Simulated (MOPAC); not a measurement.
# C2H9BSSi (SMILES BC(C)[SiH2]S) at PM7, part 2 of 2

MOPAC 23.2.5.

### Step 3. The doublet cation: the energy at PM7

c2h9bssi.mop reads:

```
PM7 DOUBLET 1SCF DISP CHARGE=1 AUX(PRECISION=9) THREADS=1
energy of C2H9BSSi

B     -0.955649 1     1.267576 1    -0.033848 1
C     -0.251116 1    -0.038582 1     0.500353 1
C      0.780634 1     0.290614 1     1.583566 1
Si     0.457411 1    -0.855101 1    -1.020690 1
S     -0.955147 1    -0.986251 1    -2.607628 1
H     -2.090225 1     1.322939 1    -0.347112 1
H     -0.438091 1     2.326191 1    -0.048953 1
H     -1.019971 1    -0.732861 1     0.948799 1
H      1.566809 1     0.991092 1     1.263892 1
H      0.291883 1     0.761616 1     2.451961 1
H      1.286873 1    -0.600772 1     1.985570 1
H      0.961090 1    -2.172848 1    -0.639869 1
H      1.590366 1    -0.086655 1    -1.535587 1
H     -1.906515 1    -1.807772 1    -2.106556 1
```

On the command line:

```
$ mopac c2h9bssi.mop
```

c2h9bssi.out:

```text
MOPAC v23.2.5
PM7 CALCULATION RESULTS

 *  PM7        - The PM7 Hamiltonian to be used
 *  DOUBLET    - SPIN STATE DEFINED AS A DOUBLET
 *
 *
 *
 *                 CHARGE ON SYSTEM = +1
 *
 *
 *
 *  1SCF       - DO 1 SCF AND THEN STOP
 *  THREADS=1  - MULTI-THREADING NOT USED
 *  AUX        - OUTPUT AUXILIARY INFORMATION
 *  DISP       - PRINT DISPERSION AND HYDROGEN BOND ENERGIES
PM7 DOUBLET 1SCF DISP CHARGE=1 AUX(PRECISION=9) THREADS=1
 energy of C2H9BSSi

   ATOM   CHEMICAL          X               Y               Z
  NUMBER   SYMBOL      (ANGSTROMS)     (ANGSTROMS)     (ANGSTROMS)

     1       B         -0.95564900  *   1.26757600  *  -0.03384800  *
     2       C         -0.25111600  *  -0.03858200  *   0.50035300  *
     3       C          0.78063400  *   0.29061400  *   1.58356600  *
     4      Si          0.45741100  *  -0.85510100  *  -1.02069000  *
     5       S         -0.95514700  *  -0.98625100  *  -2.60762800  *
     6       H         -2.09022500  *   1.32293900  *  -0.34711200  *
     7       H         -0.43809100  *   2.32619100  *  -0.04895300  *
     8       H         -1.01997100  *  -0.73286100  *   0.94879900  *
     9       H          1.56680900  *   0.99109200  *   1.26389200  *
    10       H          0.29188300  *   0.76161600  *   2.45196100  *
    11       H          1.28687300  *  -0.60077200  *   1.98557000  *
    12       H          0.96109000  *  -2.17284800  *  -0.63986900  *
    13       H          1.59036600  *  -0.08665500  *  -1.53558700  *
    14       H         -1.90651500  *  -1.80777200  *  -2.10655600  *

          CARTESIAN COORDINATES

    NO.       ATOM           X           Y           Z

     1         B         -0.9556      1.2676     -0.0338
     2         C         -0.2511     -0.0386      0.5004
     3         C          0.7806      0.2906      1.5836
     4        Si          0.4574     -0.8551     -1.0207
     5         S         -0.9551     -0.9863     -2.6076
     6         H         -2.0902      1.3229     -0.3471
     7         H         -0.4381      2.3262     -0.0490
     8         H         -1.0200     -0.7329      0.9488
     9         H          1.5668      0.9911      1.2639
    10         H          0.2919      0.7616      2.4520
    11         H          1.2869     -0.6008      1.9856
    12         H          0.9611     -2.1728     -0.6399
    13         H          1.5904     -0.0867     -1.5356
    14         H         -1.9065     -1.8078     -2.1066

           Empirical Formula: C2 H9 B Si S  =    14 atoms

      MOLECULAR POINT GROUP   :   C1

 DOUBLET STATE CALCULATION

          UHF CALCULATION, NO. OF ALPHA ELECTRONS =   15
                           NO. OF BETA  ELECTRONS =   14

 -------------------------------------------------------------------------------
 PM7 DOUBLET 1SCF DISP CHARGE=1 AUX(PRECISION=9) THREADS=1
 energy of C2H9BSSi

     1SCF WAS SPECIFIED, SO BFGS WAS NOT USED
     SCF FIELD WAS ACHIEVED

                              PM7 CALCULATION

          FINAL HEAT OF FORMATION =        190.65380 KCAL/MOL =     797.69550 KJ/MOL

          TOTAL ENERGY            =     -15988.24656 KCAL/MOL = ELECTRONIC ENERGY + CORE-CORE REPULSION
          ENERGY OF ATOMS         =      16179.77285 KCAL/MOL
                              SUM =        191.52629 KCAL/MOL
          DISPERSION ENERGY       =         -0.87249 KCAL/MOL
                              SUM =        190.65380 KCAL/MOL = FINAL HEAT OF FORMATION

          TOTAL ENERGY            =       -693.31599 EV
          ELECTRONIC ENERGY       =      -2674.85348 EV
          CORE-CORE REPULSION     =       1981.53749 EV
          COSMO AREA              =        151.40 SQUARE ANGSTROMS
          COSMO VOLUME            =        150.64 CUBIC ANGSTROMS

          IONIZATION POTENTIAL    =         14.766229 EV
          ALPHA SOMO LUMO (EV)    =        -14.766 -7.227
          BETA  SOMO LUMO (EV)    =        -14.801 -8.762
          NO. OF ALPHA ELECTRONS  =         15
          NO. OF BETA  ELECTRONS  =         14
          MOLECULAR WEIGHT        =        104.0486         POINT GROUP:  C1

          MOLECULAR DIMENSIONS (Angstroms)

            Atom       Atom       Distance
            H    14    H    10     5.67581
            H     6    H    12     4.60571
            H     8    H    13     3.35137

          SCF CALCULATIONS        =          1

          WALL-CLOCK TIME         =      0.027 SECONDS
          COMPUTATION TIME        =      0.025 SECONDS

   ATOM   CHEMICAL          X               Y               Z
  NUMBER   SYMBOL      (ANGSTROMS)     (ANGSTROMS)     (ANGSTROMS)

     1       B         -0.95564900  *   1.26757600  *  -0.03384800  *
     2       C         -0.25111600  *  -0.03858200  *   0.50035300  *
     3       C          0.78063400  *   0.29061400  *   1.58356600  *
     4      Si          0.45741100  *  -0.85510100  *  -1.02069000  *
     5       S         -0.95514700  *  -0.98625100  *  -2.60762800  *
     6       H         -2.09022500  *   1.32293900  *  -0.34711200  *
     7       H         -0.43809100  *   2.32619100  *  -0.04895300  *
     8       H         -1.01997100  *  -0.73286100  *   0.94879900  *
     9       H          1.56680900  *   0.99109200  *   1.26389200  *
    10       H          0.29188300  *   0.76161600  *   2.45196100  *
    11       H          1.28687300  *  -0.60077200  *   1.98557000  *
    12       H          0.96109000  *  -2.17284800  *  -0.63986900  *
    13       H          1.59036600  *  -0.08665500  *  -1.53558700  *
    14       H         -1.90651500  *  -1.80777200  *  -2.10655600  *

                             CARTESIAN COORDINATES

   1    B       -0.955649000     1.267576000    -0.033848000
   2    C       -0.251116000    -0.038582000     0.500353000
   3    C        0.780634000     0.290614000     1.583566000
   4   Si        0.457411000    -0.855101000    -1.020690000
   5    S       -0.955147000    -0.986251000    -2.607628000
   6    H       -2.090225000     1.322939000    -0.347112000
   7    H       -0.438091000     2.326191000    -0.048953000
   8    H       -1.019971000    -0.732861000     0.948799000
   9    H        1.566809000     0.991092000     1.263892000
  10    H        0.291883000     0.761616000     2.451961000
  11    H        1.286873000    -0.600772000     1.985570000
  12    H        0.961090000    -2.172848000    -0.639869000
  13    H        1.590366000    -0.086655000    -1.535587000
  14    H       -1.906515000    -1.807772000    -2.106556000

           Empirical Formula: C2 H9 B Si S  =    14 atoms

      MOLECULAR POINT GROUP   :   C1

          ALPHA EIGENVALUES
 -33.38988 -31.13636 -25.43671 -21.63333 -20.15598 -19.48387 -18.80603 -18.06692
 -17.47407 -17.41179 -16.50655 -16.16377 -15.65461 -15.19453 -14.76623  -7.22724
  -6.82016  -6.66188  -6.58713  -6.47327  -5.32973  -4.41609  -3.36026  -3.14199
  -2.55613  -1.10170  -0.10274   0.42612   1.60925   2.19244   2.28991   2.41615
   2.54915   3.38206  15.09334  15.27868  15.73793  16.19739  16.58940

           BETA EIGENVALUES
 -32.02573 -30.39884 -25.36116 -21.54799 -20.11817 -19.26982 -18.67331 -17.93764
 -17.40725 -17.32921 -16.24898 -15.66859 -15.18084 -14.80130  -8.76215  -6.93163
  -6.53766  -6.25347  -6.21493  -6.19367  -5.21844  -4.40611  -3.25183  -2.98902
  -2.51085  -1.08932  -0.09618   0.44406   1.61749   2.19835   2.29291   2.42903
   2.55968   3.38436  15.11616  15.29027  15.75005  16.19986  16.63862

              NET ATOMIC CHARGES AND DIPOLE CONTRIBUTIONS

  ATOM NO.   TYPE          CHARGE      No. of ELECS.   s-Pop       p-Pop       d-Pop
    1          B           0.056681        2.9433     0.77662     2.16670
    2          C          -0.402755        4.4028     1.07608     3.32668
    3          C          -0.401411        4.4014     1.04315     3.35826
    4         Si           0.076142        3.9239     0.87059     2.88459     0.16868
    5          S           0.494504        5.5055     1.84066     3.53227     0.13257
    6          H           0.047076        0.9529     0.95292
    7          H           0.075884        0.9241     0.92412
    8          H           0.187763        0.8122     0.81224
    9          H           0.166471        0.8335     0.83353
   10          H           0.174711        0.8253     0.82529
   11          H           0.163278        0.8367     0.83672
   12          H           0.102607        0.8974     0.89739
   13          H           0.100544        0.8995     0.89946
   14          H           0.158504        0.8415     0.84150
 DIPOLE           X         Y         Z       TOTAL
 POINT-CHG.    -1.643    -2.042    -3.921     4.717
 HYBRID        -0.641    -0.546     0.427     0.944
 SUM           -2.284    -2.588    -3.494     4.912

          ATOMIC ORBITAL ELECTRON POPULATIONS

     Atom    s        px        py        pz      x^2-y^2     xz        z^2       yz        xy
    1  B   0.77662   1.01155   0.97842   0.17673
    2  C   1.07608   1.11853   1.16903   1.03912
    3  C   1.04315   1.10188   1.18493   1.07144
    4 Si   0.87059   0.89791   1.12203   0.86465   0.02423   0.04656   0.03794   0.02914   0.03081
    5  S   1.84066   1.10066   1.07890   1.35271   0.00608   0.03854   0.01700   0.02339   0.04755
    6  H   0.95292
    7  H   0.92412
    8  H   0.81224
    9  H   0.83353
   10  H   0.82529
   11  H   0.83672
   12  H   0.89739
   13  H   0.89946
   14  H   0.84150

                    (SZ)    =    0.500000
                    (S**2)  =    0.775507

          ATOMIC ORBITAL SPIN POPULATIONS

    Atom   Total    s     px     py     pz   x^2-y^2  xz     z^2    yz     xy
         Atomic
    1  B  0.0002 -0.001  0.002 -0.001 -0.000
    2  C  0.0538  0.002  0.010  0.012  0.029
    3  C  0.0012 -0.000 -0.001  0.000  0.002
    4 Si -0.0336 -0.004 -0.010 -0.011 -0.018  0.000 -0.000  0.002  0.004  0.002
    5  S  0.9621  0.022  0.237  0.574  0.092  0.003  0.001  0.003  0.012  0.017
    6  H  0.0035  0.003
    7  H -0.0000 -0.000
    8  H -0.0008 -0.001
    9  H  0.0004  0.000
   10  H  0.0033  0.003
   11  H  0.0004  0.000
   12  H  0.0185  0.019
   13  H -0.0010 -0.001
   14  H -0.0079 -0.008

 *                    *
 * JOB ENDED NORMALLY *
 *                    *

 TOTAL JOB TIME:             0.04 SECONDS

 == MOPAC DONE ==
```

It took 0.06 s on 1 thread of Intel Xeon Platinum 8259CL at 2.50GHz (Skylake/Cascade Lake), shared host.

### Step 4. What came out

The summary covers parts 1 to 2.

Level: PM7.

| quantity | value |
| --- | --- |
| run 2, PM7: heat of formation | -18.4 kcal/mol |
| run 2, PM7: lowest harmonic wavenumber | 28 cm⁻¹ |
| run 2, PM7: highest harmonic wavenumber | 2771 cm⁻¹ |
| run 2, PM7: zero-point energy | 253.6 kJ/mol |
| doublet cation: total energy | -25.47889 Eh |
| doublet cation: HOMO energy (over α and β) | -14.77 eV |
| doublet cation: LUMO energy (over α and β) | -8.76 eV |
| doublet cation: dispersion energy | -3.65 kJ/mol |
| doublet cation: heat of formation | 190.7 kcal/mol |
| doublet cation: ⟨S²⟩ | 0.776 |
| vertical ionisation energy (to the doublet cation) | 9.067 eV |

What this shows: Removing an electron at fixed nuclei costs 9.07 eV (875 kJ/mol). All 36 modes (run 2, PM7) are real, though the softest (28 cm⁻¹) is within numerical noise.
